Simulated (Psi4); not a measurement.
# MnH (SMILES [H][Mn]): levels of theory compared

We compute a comparison of 5 runs (UHF/def2-SVP, UMN15-L/cc-pV(D+d)Z, UBP86/def2-TZVP, ROMP2/cc-pVTZ) of MnH. 

The calculation is run with Psi4 1.11.

3 further runs of the same task are left out: 1 that didn't finish, 2 set aside as unsound or not needed.

## 1. The system as given

The species is MnH (2 atoms), meant as a septet with charge 0. SMILES: `[H][Mn]`. Geometry: a GFN2-xTB relaxation, a rough one for these elements and not checked as a minimum.

Bond lengths: Mn1–H2 1.624 Å.

## 2. Energy and gradient at UHF/def2-SVP (run 1)

Input file job.dat:

```
memory 1600 MB

molecule system {
  0 7
  Mn     0.000300     0.005880    -0.812040
  H     -0.000300    -0.005880     0.812040
  units angstrom
  symmetry c1
}

set {
  basis def2-SVP
  reference uhf
  puream true
  e_convergence 1e-09
  d_convergence 1e-08
  scf_type pk
  maxiter 200
}

e, wfn = gradient('hf', return_wfn=True)
oeprop(wfn, 'WIBERG_LOWDIN_INDICES', 'MULLIKEN_CHARGES', 'DIPOLE')
```

Command:

```
psi4 -i job.dat -o job.out -n 1
```

job.out:

```text
[...]
  Running in c1 symmetry.
[...]
  Nuclear repulsion =    8.145585532854618
[...]
  Multiplicity = 7
[...]
  Nalpha       = 16
  Nbeta        = 10
[...]
    Number of basis functions: 36
[...]
   @UHF iter   1: -1149.96551885647023   -1.70345e+00   1.65707e-02 DIIS/ADIIS
[...]
   @UHF iter  14: -1150.23797140986721   -6.82121e-13   7.20051e-09 DIIS
[...]
   @S^2 Observed:                1.200323517E+01
[...]
  @UHF Final Energy: -1150.23797140986721
   => Energetics <=
    Nuclear Repulsion Energy =              8.1455855328546178
    One-Electron Energy =               -1602.0547329216001344
    Two-Electron Energy =                 443.6711759788782388
    Total Energy =                      -1150.2379714098674413
  UHF NO Occupations:
  HONO-2 :   14  A 1.0000000
  HONO-1 :   15  A 1.0000000
[...]
  -Total Gradient:
     Atom            X                  Y                   Z
    ------   -----------------  -----------------  -----------------
       1        0.000000000000     0.000000000000     0.039873380033
       2       -0.000000000000    -0.000000000000    -0.039873380033
[...]
 Multipole Moments:
 ------------------------------------------------------------------------------------
     Multipole            Electronic (a.u.)      Nuclear  (a.u.)        Total (a.u.)
 ------------------------------------------------------------------------------------
 L = 1.  Multiply by 2.5417464519 to convert [e a0] to [Debye]
 Dipole X            :          0.0000000            0.0000000            0.0000000
 Dipole Y            :          0.0000000            0.0000000            0.0000000
 Dipole Z            :         -2.4211790            1.6316460           -0.7895330
 Magnitude           :                                                    0.7895330
[...]
```

It took 1.4 s on 1 thread of INTEL XEON PLATINUM 8581C at 2.30GHz (Emerald Rapids), shared host; peak memory 0.21 GiB.

## 3. The energy at UMN15-L/cc-pV(D+d)Z (density fitting) (run 2)

Input file run.py:

```python
import psi4

psi4.set_memory(1600000000)
psi4.set_num_threads(1)
psi4.core.set_output_file('psi4.out', False)

molecule = psi4.geometry("""
0 7
Mn     0.000300     0.005880    -0.812040
H     -0.000300    -0.005880     0.812040
no_reorient
no_com
""")

psi4.set_options({
    'basis': 'cc-pV(D+d)Z',
    'reference': 'uks',
    'scf_type': 'mem_df',
})

e, wfn = psi4.energy("mn15-l", return_wfn=True)
print('E =', round(e, 9))
```

Command:

```
python run.py
```

psi4.out:

```text
[...]
  Running in c1 symmetry.
[...]
  Nuclear repulsion =    8.145585532854616
[...]
  Multiplicity = 7
[...]
  Nalpha       = 16
  Nbeta        = 10
[...]
    Number of basis functions: 48
[...]
   @DF-UKS iter   1: -1150.63491915816758    1.79056e-03   2.85248e-02 ADIIS/DIIS
[...]
   @DF-UKS iter  11: -1151.51521023562668   -4.29395e-09   1.28587e-07 DIIS
[...]
   @S^2 Observed:                1.200563890E+01
[...]
  @DF-UKS Final Energy: -1151.51521023562668
   => Energetics <=
    Nuclear Repulsion Energy =              8.1455855328546161
    One-Electron Energy =               -1601.0858081357087030
    Two-Electron Energy =                 493.8255332474126931
    DFT Exchange-Correlation Energy =     -52.4005208801853328
    Empirical Dispersion Energy =           0.0000000000000000
    VV10 Nonlocal Energy =                  0.0000000000000000
    Total Energy =                      -1151.5152102356266823
[...]
 Multipole Moments:
 ------------------------------------------------------------------------------------
     Multipole            Electronic (a.u.)      Nuclear  (a.u.)        Total (a.u.)
 ------------------------------------------------------------------------------------
 L = 1.  Multiply by 2.5417464519 to convert [e a0] to [Debye]
 Dipole X            :         -0.0134593            0.0136060            0.0001468
 Dipole Y            :         -0.2638015            0.2666782            0.0028767
 Dipole Z            :         36.4315251          -36.8287969           -0.3972717
 Magnitude           :                                                    0.3972822
[...]
```

On the terminal:

```text
E = -1151.515210236
```

It took 7.5 s on 1 thread of INTEL XEON PLATINUM 8581C at 2.30GHz (Emerald Rapids), shared host; peak memory 0.84 GiB.

Runs 3 to 4 aren't shown in full; the table further down has their settings and results.

## 4. The energy at ROMP2/cc-pVTZ (ZORA, Cholesky decomposition, density fitting for correlation) (run 5)

Input file calc.py:

```python
import psi4

psi4.set_memory(1600000000)
psi4.set_num_threads(1)
psi4.core.set_output_file('output.dat', False)

mol = psi4.geometry("""
0 7
Mn     0.000300     0.005880    -0.812040
H     -0.000300    -0.005880     0.812040
units angstrom
""")

psi4.set_options({
    'basis': 'cc-pVTZ',
    'reference': 'rohf',
    'scf_type': 'cd',
    'freeze_core': True,
    'mp2_type': 'df',
    'relativistic': 'zora',
})

e_tot, wfn = psi4.energy("mp2", molecule=mol, return_wfn=True)
print('E =', round(e_tot, 9))
```

Command:

```
python calc.py
```

output.dat:

```text
[...]
  Running in c2v symmetry.
[...]
  Nuclear repulsion =    8.145585532854618
[...]
  Multiplicity = 7
[...]
  Nalpha       = 16
  Nbeta        = 10
[...]
    Number of basis functions: 82
[...]
   @ROHF iter   1: -1161.03380842091747   -1.48046e+00   2.23786e-02 DIIS
[...]
   @ROHF iter  17: -1161.51364009406097   -3.18323e-12   7.50262e-09 DIIS
[...]
    Orbital Energies [Eh]
    ---------------------
    Doubly Occupied:
       1A1  -244.583772     2A1   -29.597994     1B2   -24.997716
       1B1   -24.997716     3A1   -24.996822     4A1    -3.887124
       2B2    -2.505707     2B1    -2.505707     5A1    -2.501185
       6A1    -0.420790
    Singly Occupied:
       7A1    -0.144786     1A2    -0.144782     8A1    -0.138035
       3B1    -0.136806     3B2    -0.136806     9A1    -0.080275
[...]
  @ROHF Final Energy: -1161.51364009406097
   => Energetics <=
    Nuclear Repulsion Energy =              8.1455855328546178
    One-Electron Energy =               -1613.9217167416250049
    Two-Electron Energy =                 444.2624911147094622
    Total Energy =                      -1161.5136400940609747
[...]
 Multipole Moments:
 ------------------------------------------------------------------------------------
     Multipole            Electronic (a.u.)      Nuclear  (a.u.)        Total (a.u.)
 ------------------------------------------------------------------------------------
 L = 1.  Multiply by 2.5417464519 to convert [e a0] to [Debye]
 Dipole X            :          0.0000000            0.0000000            0.0000000
 Dipole Y            :          0.0000000           -0.0000000           -0.0000000
 Dipole Z            :         -2.0353897            1.6316460           -0.4037436
 Magnitude           :                                                    0.4037436
[...]
```

On the terminal:

```text
E = -1161.642952342
```

Run time: 79 s. Hardware: 1 thread of INTEL XEON PLATINUM 8581C at 2.30GHz (Emerald Rapids), shared host; peak memory 1.5 GiB.

## 5. Overview of the runs

```
run                                                                          level      task  integrals   energy (Eh)  dipole moment (D)  HOMO energy (eV)    ⟨S²⟩  wall time
  1                                                                   UHF/def2-SVP  gradient         pk  -1150.237971               2.01             -6.67  12.003      1.4 s
  2                                          UMN15-L/cc-pV(D+d)Z (density fitting)    energy     mem_df  -1151.515210               1.01             -3.95  12.006      7.5 s
  3                                                                UBP86/def2-TZVP  gradient         pk  -1151.695119               0.82             -3.73  12.003      4.2 s
  4        ROMP2/cc-pVTZ (Cholesky decomposition, density fitting for correlation)    energy         cd  -1150.545304                  –                 –       –       75 s
  5  ROMP2/cc-pVTZ (ZORA, Cholesky decomposition, density fitting for correlation)    energy         cd  -1161.642952                  –                 –       –       79 s
```

## 6. Summary of results

| quantity | value |
| --- | --- |
| run 5: total energy | -1161.64295 Eh |
| run 5: correlation energy (9 core orbitals frozen) | -129.3 mEh |

Over runs 1, 2, 3 the dipole moment (its size) runs from 0.82 D (UBP86/def2-TZVP) to 2.01 D (UHF/def2-SVP). The two ends differ in method and basis. Totals of different functionals can't be ranked against each other. Some runs of one species differ in core potentials or relativity; totals across that change don't compare. All runs together took 2.8 min, the longest 79 s.
